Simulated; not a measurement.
Task: the interaction energy of a dimer with the counterpoise correction of H₃ISSi, SMILES S[SiH2]I, with the program's Python interface. Give the script and its output. Level of theory (for the species named): PBE, def2-SVP basis, multiplicity 1.

```xyz
6

S    -0.9853   -1.4356   -0.1059
Si    0.4579    0.0827    0.2886
I    -0.6220    2.2928    0.2126
H    -1.3673   -0.8586   -1.2860
H     1.5056    0.0002   -0.7812
H     1.0531   -0.1455    1.6258
```

`dimer_h3issi.py`
```python
"""Interaction energy of two H3ISSi molecules, with the counterpoise correction."""

import dft as az

FIRST = [
    ("S", (-0.9923, -1.4249, -0.0982)),
    ("Si", (0.4509, 0.0934, 0.2963)),
    ("I", (-0.629, 2.3035, 0.2203)),
    ("H", (-1.3743, -0.8479, -1.2783)),
    ("H", (1.4986, 0.0109, -0.7735)),
    ("H", (1.0461, -0.1348, 1.6335)),
]
SECOND = [
    ("S", (-4.2317, 0.7949, 0.6978)),
    ("Si", (-4.2736, -1.0296, 1.7992)),
    ("I", (-2.6199, -0.9373, 3.6194)),
    ("H", (-2.8883, 0.6969, 0.4587)),
    ("H", (-3.9162, -2.1374, 0.8536)),
    ("H", (-5.631, -1.2319, 2.3567)),
]

def energy(atoms, ghosts=()):
    molecule = az.Crystal.molecule()
    for symbol, xyz in atoms:
        molecule = molecule.atom(symbol, xyz)
    calc = (
        molecule.calculation()
        .basis(gaussian="def2-SVP")
        .functional("PBE")
        .scf(lower_state_search="standard")
    )
    deck = calc.input()
    if ghosts:
        deck = deck.set(az.key.basis.gaussian.ghost_atoms, [{"symbol": s, "position_ang": list(xyz)} for s, xyz in ghosts])
    return az.Session.from_dict(deck).plan().execute().report["free_energy_ev"]


def main() -> None:
    # monomers in their own basis and in the basis of the dimer
    both = energy(FIRST + SECOND)
    alone = energy(FIRST) + energy(SECOND)
    ghosted = energy(FIRST, SECOND) + energy(SECOND, FIRST)
    print(f"dimer {both:.6f} eV")
    print(f"interaction, uncorrected   {(both - alone):8.3f} eV")
    print(f"interaction, counterpoise  {(both - ghosted):8.3f} eV")
    print(f"basis-set superposition    {(alone - ghosted):8.3f} eV")


if __name__ == "__main__":
    main()
```

```console
$ python dimer_h3issi.py
dimer -53698.392357 eV
interaction, uncorrected     -0.077 eV
interaction, counterpoise     0.015 eV
basis-set superposition       0.092 eV
```

Uncorrected it is -0.077 eV, with the counterpoise correction 0.015 eV; the difference, 0.09 eV, is the superposition error. The sign changes with the correction, so this basis doesn't settle it.

The settings weren't tested for convergence. The dimer is a generated trial pose of unrelaxed monomers, not a minimum, so the figure is no binding energy, and the basis set is small. def2 sets replace the cores of elements past krypton by effective core potentials. This level lacks the dispersion part of the attraction (electrostatics and induction are there), which can decide the sign where the interaction is weak. Run time: 20 s on 1 thread of Arm Neoverse V2 (shared host), peak memory 0.29 GiB.
